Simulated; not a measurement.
# CsC2: from a guess to a relaxed structure, part 3 of 3

The task: take a trial cell of CsC2 to zero force and stress.

DFT PBE, scalar-relativistic, plane waves, PAW. The steps go on from the part before.

**6. Relaxation repeated from the relaxed cell**

File input.yaml:

```yaml
crystal:
  lattice:
    - [7.3204124848, 0.0, 0.0]
    - [0.0, 7.3204124848, 0.0]
    - [0.0, 0.0, 7.3204124848]
  atoms:
    - { symbol: Cs, position: [0.0, 0.0, 0.0] }
    - { symbol: Cs, position: [0.5, 0.5, 0.5] }
    - { symbol: C, position: [0.25, 0.25, 0.25], spin: 2.23 }
    - { symbol: C, position: [0.25, 0.75, 0.75], spin: 2.23 }
    - { symbol: C, position: [0.75, 0.75, 0.25], spin: 2.23 }
    - { symbol: C, position: [0.75, 0.25, 0.75], spin: 2.23 }
basis:
  ecutwfc: 420
kpoints:
  mp_grid: { grid: [6, 6, 6] }
hamiltonian:
  xc: pbe
scf:
  occupations: { method: gaussian, width: 0.1 }
output:
  forces: true
  stress: true
  eigenvalues: true
  populations: true
  write_density: true
  write_potential: true
  elf: true
  volumetric_format: npy
magnetization:
  spin_polarized: true
relax:
  adjacent_minimum: "off"
  f_tol: 0.01
  max_steps: 80
  cell: { stress_tol: 0.05 }
```

Command:

```console
dft run input.yaml --threads 1 --pin off --max-ram 2560MiB --backend cpu --events-out ev --progress --plain --runs-dir out
```

Log:

```text
Warning: RAYON_NUM_THREADS=1 ignored (pool sized by the plan → 1); use --threads N
Engine: dft, aarch64-unknown-linux-gnu
Pseudopotentials: kind: paw
Pseudopotential: Cs, paw, valence charge 9, recommended cutoff 420 eV (normal), Cs.paw
Pseudopotential: C, paw, valence charge 4, recommended cutoff 420 eV (normal), C.paw
Functional definition: PBE
  parameter kappa = 0.804
  parameter beta = 0.06672455060314922
  exchange = pbe_x(kappa = kappa, mu = beta*pi^2/3)
  correlation = pbe_c(beta = beta)
Crystal: 6 atoms, lattice volume = 392.289 Å³
Basis set: ecut = 420 eV, 7689 PW (Γ), exchange–correlation on 100×100×100 points (8 copies of the dense FFT grid, shifted against one another)
Bands: 28, of which v1, the nominal top of the filled ones, is band 17 counted from 1 (16 counted from 0)
Symmetry: 48 space group operations
Space group: Pn-3m (ITA 224), of the structure as read, at distance tolerance 7.3e-5 Å
Magnetic group: BNS 224.110 (UNI 1612), of the structure as read, at distance tolerance 7.3e-5 Å
k-points: 20 of 216
Non-local potential: Cs, projectors of the file, l = 0: 3, l = 1: 2, l = 2: 2, l = 3: 2
Non-local potential: C, projectors of the file, l = 0: 2, l = 1: 2, l = 2: 1
PAW form: soft (Blöchl's): semilocal exchange-correlation on the pseudo side does not see the compensation charge
PAW one-centre angular grid: Cs, 194 points (default); XC on 64 Gauss nodes
PAW one-centre angular grid: C, 110 points (default); XC on 64 Gauss nodes
Initial density: superposition of atomic densities (chi_scale 0.1, normalization cell, long waves kept (reshape's long-wave potential 0.00 eV rms))
Starting moments: Σ|m| = 8.92 μB on 4 of 6 sites
Initial wavefunctions: pseudopotential atomic-orbital guess
Functional: x = pbe(κ = 0.804, μ = 0.2195149727645171), c = pbe(β = 0.06672455060314922)
SCF iter   1: F=—  HF=-12321.271711 eV  |F-HF|=—  |Δ(HF+E_count)|=         —  Δρ=1.13e-2 (↑1.13e-2 ↓5.80e-3)  dr2=1.42e0  dr2_m=1.37e-1  M=10.000 μB ∫|m|=10.000 μB  β_m=1.00  ethr=3.10e-3  ⟨swp⟩=9.5  Hψ=6344  notcnv=0
preconditioner: auto → Kerker (q_TF=auto, 1.815 Å⁻¹)  [metal: Δε(μ)=0.005 eV  Ē_g=8.601 eV  σ=0.100 eV  W_gap=0.03  n_scr=32 (ndim 8)  ℏωp=10.3 eV  f_vac=0.042  D(μ)=22.64/eV (n_scr^D=250)]
spin=Collinear: Kerker preconditioning applied to the charge; magnetization (m = ρ↑ − ρ↓) channel mixes plain (no charge-response kernel on spin).
SCF iter   2: F=—  HF=-12321.117337 eV  |F-HF|=—  |Δ(HF+E_count)|=   1.54e-1  Δρ=6.28e-3 (↑6.28e-3 ↓4.11e-3)  dr2=1.00e0  dr2_m=1.10e-2  M=10.000 μB ∫|m|=10.000 μB  β_m=1.00  ethr=3.10e-3  ⟨swp⟩=1.6  Hψ=1688  notcnv=0  defer=79
SCF iter   3: F=—  HF=-12320.761807 eV  |F-HF|=—  |Δ(HF+E_count)|=   3.56e-1  Δρ=3.26e-3 (↑3.26e-3 ↓2.39e-3)  dr2=1.42e-1  dr2_m=2.65e-3  M=10.000 μB ∫|m|=10.000 μB  β_m=1.00  ethr=2.95e-3  ⟨swp⟩=3.3  Hψ=2245  notcnv=0  defer=79
SCF iter   4: F=—  HF=-12320.808122 eV  |F-HF|=—  |Δ(HF+E_count)|=   4.63e-2  Δρ=2.19e-3 (↑2.19e-3 ↓1.67e-3)  dr2=9.73e-2  dr2_m=8.07e-4  M=10.000 μB ∫|m|=10.000 μB  β_m=1.00  ethr=4.19e-4  ⟨swp⟩=1.9  Hψ=1551  notcnv=0  defer=79
SCF iter   5: F=—  HF=-12320.864060 eV  |F-HF|=—  |Δ(HF+E_count)|=   5.59e-2  Δρ=9.66e-4 (↑9.66e-4 ↓6.67e-4)  dr2=7.62e-3  dr2_m=3.12e-4  M=10.000 μB ∫|m|=10.000 μB  β_m=0.30  ethr=2.86e-4  ⟨swp⟩=2.9  Hψ=2081  notcnv=0  defer=79
SCF iter   6: F=—  HF=-12320.880469 eV  |F-HF|=—  |Δ(HF+E_count)|=   1.64e-2  Δρ=7.07e-4 (↑7.07e-4 ↓5.26e-4)  dr2=4.44e-3  dr2_m=1.52e-4  M=10.000 μB ∫|m|=10.000 μB  β_m=1.00  ethr=2.24e-5  ⟨swp⟩=2.5  Hψ=1397  notcnv=0  defer=79
SCF iter   7: F=—  HF=-12320.899906 eV  |F-HF|=—  |Δ(HF+E_count)|=   1.94e-2  Δρ=2.80e-4 (↑2.80e-4 ↓1.31e-4)  dr2=6.68e-4  dr2_m=4.58e-5  M=10.000 μB ∫|m|=10.000 μB  β_m=1.00  ethr=1.31e-5  ⟨swp⟩=2.0  Hψ=2002  notcnv=0  defer=79
SCF iter   8: F=—  HF=-12320.903067 eV  |F-HF|=—  |Δ(HF+E_count)|=   3.16e-3  Δρ=1.52e-4 (↑1.52e-4 ↓8.28e-5)  dr2=2.26e-4  dr2_m=8.15e-6  M=10.000 μB ∫|m|=10.000 μB  β_m=1.00  ethr=1.96e-6  ⟨swp⟩=2.4  Hψ=1607  notcnv=0  defer=79
SCF iter   9: F=—  HF=-12320.904134 eV  |F-HF|=—  |Δ(HF+E_count)|=   1.07e-3  Δρ=5.32e-5 (↑5.32e-5 ↓3.01e-5)  dr2=1.91e-5  dr2_m=1.71e-6  M=10.000 μB ∫|m|=10.000 μB  β_m=0.30  ethr=6.65e-7  ⟨swp⟩=2.0  Hψ=1762  notcnv=0  defer=79
Mixer restart at iter 9: flushing history
spin-set hold released at iteration 9 (site moments contracting): the magnetisation degrees of freedom join the quasi-Newton model from the next iteration; the mixer history was flushed
SCF iter  10: F=—  HF=-12320.904431 eV  |F-HF|=—  |Δ(HF+E_count)|=   2.97e-4  Δρ=3.76e-5 (↑3.76e-5 ↓2.32e-5)  dr2=1.20e-5  dr2_m=9.29e-7  M=10.000 μB ∫|m|=10.000 μB  β_m=0.65  ethr=5.62e-8  ⟨swp⟩=2.5  Hψ=1711  notcnv=0  defer=79
SCF iter  11: F=—  HF=-12320.904968 eV  |F-HF|=—  |Δ(HF+E_count)|=   5.38e-4  Δρ=9.25e-6 (↑9.25e-6 ↓8.05e-6)  dr2=2.04e-6  dr2_m=9.31e-8  M=10.000 μB ∫|m|=10.000 μB  β_m=0.82  ethr=3.54e-8  ⟨swp⟩=2.0  Hψ=1691  notcnv=0  defer=79
SCF iter  12: F=—  HF=-12320.904971 eV  |F-HF|=—  |Δ(HF+E_count)|=   2.37e-6  Δρ=5.23e-6 (↑5.23e-6 ↓3.51e-6)  dr2=6.93e-7  dr2_m=1.89e-8  M=10.000 μB ∫|m|=10.000 μB  β_m=0.91  ethr=6.01e-9  ⟨swp⟩=2.0  Hψ=1634  notcnv=0  defer=79
SCF iter  13: F=-12320.904976 eV  HF=-12320.904976 eV  |F-HF|=1.43e-7  |Δ(HF+E_count)|=   5.34e-6  Δρ=2.32e-6 (↑2.32e-6 ↓1.07e-6)  dr2=5.77e-8  dr2_m=5.75e-9  M=10.000 μB ∫|m|=10.000 μB  ethr=2.94e-10  ⟨swp⟩=13.6  Hψ=9396  notcnv=0
SCF 1 converged in 13 iterations: F = -12320.904976 eV  dr2 = 5.77e-8
relax step   1: F+E_penalty+E_count = -12320.90497623 eV  Δ(F+E_penalty+E_count) = +0.000e0 eV  max|allowed force component| = 1.129e-21 eV/Å  Δτ_max = 0.0000 Å  P = +0.035 GPa  Ω = 392.289 Å³  (13 SCF iters, dr2 threshold 1.00e-7 eV, accepted)
Initial density: handed on by an earlier stage of this run
Starting moments: Σ|m| = 8.92 μB on 4 of 6 sites; this step starts from the density that it was given
Initial wavefunctions: pseudopotential atomic-orbital guess (no wavefunctions were taken with the density)
iter 1 solved again at ethr=3.02e-7 eV; its pass at ethr=3.10e-3 eV (dr2=1.03e-4 eV) is discarded
SCF iter   1: F=—  HF=-12320.905185 eV  |F-HF|=—  |Δ(HF+E_count)|=         —  Δρ=2.52e-6 (↑2.52e-6 ↓1.07e-6)  dr2=6.05e-8  dr2_m=6.59e-9  M=10.000 μB ∫|m|=10.000 μB  β_m=0.30  ethr=3.02e-7  ⟨swp⟩=3.3  Hψ=9053  notcnv=0
eigensolver tolerance schedule: the retry pair's looser diagonalisation over-reported the residual by 1699.59 of it (diagonalisation noise at 0.20 of the residual, at the tolerance the schedule requests for it); recorded, not acted on — ethr = c·dr2/N_el stays at c = 1.0e-1
preconditioner: auto → none  [metal: Δε(μ)=0.003 eV  Ē_g=8.244 eV  σ=0.100 eV  W_gap=0.01  n_scr=32 (ndim 8)  ℏωp=10.3 eV  f_vac=0.374  D(μ)=22.50/eV (n_scr^D=250)]
SCF iter   2: F=—  HF=-12320.904976 eV  |F-HF|=—  |Δ(HF+E_count)|=   2.09e-4  Δρ=1.41e-6 (↑1.41e-6 ↓8.08e-7)  dr2=2.61e-8  dr2_m=2.20e-9  M=10.000 μB ∫|m|=10.000 μB  β_m=0.56  ethr=1.78e-10  ⟨swp⟩=2.8  Hψ=1966  notcnv=0
SCF iter   3: F=—  HF=-12320.904976 eV  |F-HF|=—  |Δ(HF+E_count)|=   1.05e-7  Δρ=7.10e-7 (↑7.10e-7 ↓1.48e-7)  dr2=2.60e-9  dr2_m=4.41e-10  M=10.000 μB ∫|m|=10.000 μB  β_m=0.53  ethr=7.67e-11  ⟨swp⟩=2.0  Hψ=1728  notcnv=0
SCF iter   4: F=—  HF=-12320.904976 eV  |F-HF|=—  |Δ(HF+E_count)|=   9.96e-9  Δρ=2.04e-7 (↑2.04e-7 ↓5.46e-8)  dr2=1.29e-10  dr2_m=4.02e-11  M=10.000 μB ∫|m|=10.000 μB  β_m=0.68  ethr=7.66e-12  ⟨swp⟩=2.0  Hψ=1744  notcnv=0
SCF iter   5: F=-12320.904976 eV  HF=-12320.904976 eV  |F-HF|=9.09e-11  |Δ(HF+E_count)|=  7.06e-10  Δρ=4.85e-8 (↑4.85e-8 ↓1.80e-8)  dr2=4.90e-12  dr2_m=3.10e-12  M=10.000 μB ∫|m|=10.000 μB  ethr=1.00e-12  ⟨swp⟩=10.2  Hψ=6002  notcnv=0
SCF 2 converged in 5 iterations: F = -12320.904976 eV  dr2 = 4.90e-12
relax step   2: F+E_penalty+E_count = -12320.90497628 eV  Δ(F+E_penalty+E_count) = -4.846e-8 eV  max|allowed force component| = 4.304e-29 eV/Å  Δτ_max = 0.0000 Å  P = +0.034 GPa  Ω = 392.289 Å³  stress off target by 3.44e-2 GPa  SCF on the basis re-selected at this cell (its energy is not comparable with the rows above)  (5 SCF iters)
basis re-selected at this cell: Δ(F+E_penalty+E_count) = -4.846e-8 eV, ΔP = -0.000 GPa vs the last step (what re-selecting the basis moved, of the pressure what is left beyond the Pulay correction that the steps carried, after the strain that the cell walked since its last selection, with what the two solves' SCF thresholds leave and, on support functions, any second-order correction that the steps lacked; it is no measure of the basis error at this ecutwfc). This SCF's stress stands 3.44e-2 GPa from its target on what of the cell is left free (relax.cell.stress_tol is 5.00e-2 GPa) and its largest allowed force component is 4.30e-29 eV/Å (relax.f_tol is 1.00e-2 eV/Å): within both
WARN: The input density's exchange-correlation potential varies sharply where the density is thin. Do not read a vacuum level from v_tot or v_xc, or from such a field of the output density. On a cell that repeats whose density bears no net charge and no dipole along the vacuum's axis use v_es (v_loc + v_h of the components); under efield.dipole_correction with no amplitude use v_es + v_field, which holds any external_charges[].barrier, or the levels of the report's work_function block, which leave it out; under a non-zero efield.amplitude the vacuum is tilted and has no level; on a cell that repeats and bears such a dipole with no correction it is tilted too, and efield.dipole_correction with no amplitude gives each side of its ramp a level where efield: is served; in a cell that repeats whose density bears a net charge (total_charge, or a fill off its count) it is curved and has none; of a slab under crystal.periodic whose density bears no net charge use v_es, which has a level on each side, short of where the two are joined; of another it falls or rises all the way out and has none; of a slab beside external_charges read slab_vacuum_level instead, which it has where they leave it neutral. The grid or the basis barely resolves most such structure, and the values can differ between equally converged runs; as a rule a tighter scf.convergence.dr2_threshold does not remove it. Where the density itself ripples (under the LDA too) a higher basis.ecutwfc lessens it. The files hold the spikes' plane waves up to the density's cutoff. Files: v_tot and the like, and their columns of v_z.tsv (output.write_potential); v_xc and the like, and their columns of v_comp_z.tsv (output.write_potential_components); where files of the output density stand in their place, no point of their own thin density is over the threshold below, and this is of outcome.potential() and, of a run that writes arrays (npy), the arrays of these names. Measured: with its Gaussian average of σ = 0.25 Å subtracted twice, the exchange-correlation potential is over 0.1 eV at 992 of the grid points where the equally averaged density (valence and model cores) is under 1e-3 e/Å³, and 3.47 eV at the most among them, at an averaged density of 7.8e-4 e/Å³. See output.write_potential in the manual, Limitations
SCF converged after 5 iterations
Magnetization: 10.0000 μB (22.0000 up, 12.0000 down)
Absolute magnetization: 10.0001 μB (∫|ρ↑−ρ↓|, with the PAW one-centre terms)
Spin contamination: 0.0103 ħ² per cell (⟨S²⟩ above its minimum at these occupations)
Per-site moments (μB) at R_I (Å): [(0.08902608407292203, 1.3075555304661228), (0.0890260840729222, 1.3075555304661228), (2.0269960388320145, 1.3075555304661228), (2.026996038832011, 1.307555530466123), (2.0269960388320123, 1.307555530466123), (2.0269960388320127, 1.307555530466123)]
Free energy (F): -12320.904976 eV
Harris-Foulkes:  -12320.904976 eV  (|F-HF|=9.09e-11)
Internal energy: -12320.792476 eV  (E = F + TS)
E sigma→0 (E₀):  -12320.848726 eV
Entropy (-TS):   -0.112500 eV (-18.750 meV/atom)
Fermi energy:    -1.514795 eV
--- Per-component energies (eV) ---
  E_band       = -284.617741
  E_kinetic    = 594.586892
  E_local      = -1594.353047  (includes V_loc(G=0)·N_el)
  E_nonlocal   = 176.194003
  E_hartree    = 535.049427
  E_xc         = -525.825552
  E_vxc        = -469.997908  (∫ρ·V_xc dr)
  E_paw        = -10524.426242  (= ΣΔE_a)
  E_vpaw       = -61.146594  (= ΣTr[D̂ρ^β])
  E_aug_tail   = 0.000007  (compensation charges beyond the density's cutoff)
  E_ewald      = -982.017964
  E_smearing   = -0.112500  (= −TS)
  E_closure    = 0.000000  (closes the sum)
  Σ components = -12320.904976   (vs F -12320.904976, Δ=0.00e0)
--- Forces (eV/Å), atoms counted from 1 ---
  atom   1  Cs     0.00000000     0.00000000     0.00000000
  atom   2  Cs     0.00000000     0.00000000     0.00000000
  atom   3  C      0.00000000    -0.00000000     0.00000000
  atom   4  C      0.00000000    -0.00000000     0.00000000
  atom   5  C      0.00000000    -0.00000000     0.00000000
  atom   6  C      0.00000000    -0.00000000    -0.00000000
  max |Σ_I F_I| component: 2.58e-28 eV/Å
--- Stress (GPa, compression-positive) ---
        0.034436       0.000000       0.000000
        0.000000       0.034436       0.000000
        0.000000       0.000000       0.034436
  P = ⅓ Tr σ = 0.0344 GPa (0.344 kbar)
--- Band table (eV; the first three rows and the last of 40) ---
  k-point 0 ↑: bands = ["-22.3277", "-22.3251", "-10.4797", "-10.4797", "-10.4797", "-10.1245", "-9.2520", "-9.2520", "-9.2520", "-8.7016", "-8.7016", "-8.7016", "-2.0694", "-1.9210", "-1.9210", "-1.7771", "-1.7771", "-1.7771", "-1.5838", "-1.5838", "-1.5838", "-1.4092", "-1.4092", "-1.4092", "2.0934", "3.8307", "3.8307", "3.8307"]
  k-point 1 ↑: bands = ["-22.3276", "-22.3253", "-10.4790", "-10.4790", "-10.4633", "-10.1618", "-9.2530", "-9.2530", "-9.2021", "-8.7314", "-8.7017", "-8.7017", "-2.0504", "-1.8999", "-1.8926", "-1.8040", "-1.7695", "-1.7695", "-1.6081", "-1.5796", "-1.5796", "-1.4446", "-1.4239", "-1.4239", "2.2216", "3.8083", "3.8952", "3.8952"]
  k-point 2 ↑: bands = ["-22.3271", "-22.3258", "-10.4778", "-10.4778", "-10.4153", "-10.2471", "-9.2549", "-9.2549", "-9.0818", "-8.8160", "-8.7019", "-8.7019", "-2.0052", "-1.8695", "-1.8416", "-1.8047", "-1.7554", "-1.7554", "-1.6733", "-1.5603", "-1.5603", "-1.5416", "-1.4631", "-1.4631", "2.5759", "3.5656", "4.0400", "4.0400"]
  k-point 19 ↓: bands = ["-22.2561", "-22.2552", "-9.2871", "-9.2871", "-9.2871", "-9.1293", "-9.1293", "-9.1293", "-7.0724", "-6.8047", "-6.8047", "-6.8047", "0.3523", "0.3782", "0.3782", "0.3782", "0.9733", "0.9733", "1.0367", "1.0367", "1.0367", "1.1633", "1.1633", "1.1633", "4.6680", "4.6680", "4.7998", "4.7998"]
--- Relaxed structure (1 steps of the walk, 1 accepted, 1 SCFs on fresh bases) ---
  F+E_penalty+E_count = -12320.90497628 eV   max|allowed force component| = 4.304e-29 eV/Å   (the final SCF, on the basis selected at the relaxed cell)
  cell:  # Å, volume = 392.2895 Å³
    - [7.3204124848, 0.0, 0.0]
    - [0.0, 7.3204124848, 0.0]
    - [0.0, 0.0, 7.3204124848]
  atoms:
    - { symbol: Cs, position: [0.0, 0.0, 0.0] }
    - { symbol: Cs, position: [0.49999999999999994, 0.49999999999999994, 0.49999999999999994] }
    - { symbol: C, position: [0.24999999999999997, 0.24999999999999997, 0.24999999999999997] }
    - { symbol: C, position: [0.24999999999999997, 0.7499999999999999, 0.7499999999999999] }
    - { symbol: C, position: [0.7499999999999999, 0.7499999999999999, 0.24999999999999997] }
    - { symbol: C, position: [0.7499999999999999, 0.24999999999999997, 0.7499999999999999] }
--- Löwdin populations: 6 sites ---
  site symbol       q [e]    m [muB]
     0     Cs      8.1200     0.0547
     1     Cs      8.1200     0.0547
     2      C      4.4085     2.4503
     3      C      4.4085     2.4503
     4      C      4.4085     2.4503
     5      C      4.4085     2.4503
  spilling = 0.003702 (of n_electrons = 34.000000)
```

Wall time 2.4 min (1 thread of Arm Neoverse N1, shared host); peak memory 0.77 GiB.

Step by step:

```csv
step,E - E(step 1) (eV/cell),largest force component (eV/Å),pressure (GPa),volume (Å³)
1,0.0000,0.0000,0.03,392.29
2,0.0000,0.0000,0.03,392.29
```

Step 1 is the start. Step 2 repeats the geometry before it on a plane-wave basis chosen anew for that cell, so its energy need not be comparable with the rows above.

|  | before | after | change |
| --- | --- | --- | --- |
| a (Å) | 7.320 | 7.320 | 0.0 % |
| b (Å) | 7.320 | 7.320 | 0.0 % |
| c (Å) | 7.320 | 7.320 | 0.0 % |
| volume (Å³/atom) | 65.38 | 65.38 | 0.0 % |
| shortest distance (Å) | 3.170 | 3.170 | 0.0 % |
| space group (0.01 Å) | Pn-3m | Pn-3m | same |

Forces and stress were held to the start's 48 operations: a distortion of lower symmetry was not tested.

By site:

```
atom  moment in the atom's sphere (μB)  Löwdin electrons
 Cs1                              0.09              8.12
 Cs2                              0.09              8.12
  C3                              2.03              4.41
  C4                              2.03              4.41
  C5                              2.03              4.41
  C6                              2.03              4.41
```

Density in a lattice plane of the grid's cell (edges 7.32 and 7.32 Å, at 0.250 of the third edge), which holds C.

Ten even steps from ' ' (0.00 e/Å³) to '@' (1.52 e/Å³):
```
                                                
                                  ......        
                                ..--==--::..    
                              ..==##@@%%==..    
                              ::**@@@@@@**::    
                              ..==%%@@%%==..    
                              ..::--==--..      
                                  ......        
                                                
                                                
                                                
          ......                                
        ..--==--::..                            
      ..==%%@@%%==..                            
      ::**@@@@@@**::                            
      ..==%%@@##==..                            
      ..::--==--..                              
          ......                                
                                                
                                                
```
Columns run along the first of these edges and rows up along the second, over one cell in 24 and 20 even steps from the bottom left corner. Atoms in the plane (fractional): C at (0.25, 0.25), C at (0.75, 0.75).

ELF in the same plane.

Ten even steps from ' ' (0.00) to '@' (0.90):
```
....                        ::==++****==::      
                          ::++**%%%%@@%%##--..  
                        ::==**%%@@@@@@@@@@%%==..
                        ::++%%@@@@%%##%%@@@@##--
..                      ::++%%@@@@++..++@@@@%%++
::                        --##@@@@@@##%%@@@@%%++
::                        ..==%%@@@@@@@@@@%%##==
                            ..--##%%@@%%%%**++::
                      ....      ::==****++==::  
      ..::::::..      ......      ..::::::..    
    ::==++****==::      ....                    
  ::++**%%%%@@%%##--..                          
::==##%%@@@@@@@@@@%%==..                        
::++%%@@@@%%##@@@@@@##--                        
..++%%@@@@++..++@@@@%%++::                      
  --##@@@@%%##%%@@@@%%++::                      
  ..==%%@@@@@@@@@@%%**==::                      
    ..--##%%@@%%%%**++::                        
..      ::==****++==::                        ..
....        ..::::..          ..::::..        ..
```
Columns run along the first of these edges and rows up along the second, over one cell in 24 and 20 even steps from the bottom left corner. Atoms in the plane (fractional): C at (0.25, 0.25), C at (0.75, 0.75).

Both are smooth fields of the valence electrons: close to the nuclei they are not physical.

Spin density (up less down) in a lattice plane of the grid's cell (edges 7.32 and 7.32 Å, at 0.250 of the third edge), which holds C.

Ten even steps from '0' (0.00 e/Å³) to '9' (1.10 e/Å³):
```
000000000000000000000000
000000000000000000000000
000000000000000012321000
000000000000000125763100
000000000000000148984100
000000000000000136752100
000000000000000012221000
000000000000000000000000
000000000000000000000000
000000000000000000000000
000000000000000000000000
000000000000000000000000
000012221000000000000000
000125763100000000000000
000148984100000000000000
000136752100000000000000
000012321000000000000000
000000000000000000000000
000000000000000000000000
000000000000000000000000
```
Columns run along the first of these edges and rows up along the second, over one cell in 24 and 20 even steps from the bottom left corner. Atoms in the plane (fractional): C at (0.25, 0.25), C at (0.75, 0.75).

Outside the cores ELF peaks at 0.92 in the shell around C, 0.8 Å from C.

**7. Outcome**

This closing draws on all 3 parts. Changes of volume or cell count from the first structure of part 1.

```
                              quantity                                                                      value
symmetry at the end (tolerance 0.05 Å)                                                space group Pn-3m (No. 224)
                     conventional cell  a = 7.320 Å, b = 7.320 Å, c = 7.320 Å, α = 90.00°, β = 90.00°, γ = 90.00°
                                volume                                                              65.38 Å³/atom
              energy over the elements                                                              +4.08 eV/atom
                       gap on the mesh                                                               none (metal)
                          total moment                                                              10.00 μB/cell
```

The space group Pn-3m (No. 224) is kept, and the volume per atom grows by 139.1 % from the first guess. The formation energy is positive, so the separate elements lie lower. No finished test with a distortion of lower symmetry is shown, so the end may be a saddle point. Other magnetic orders were not searched.
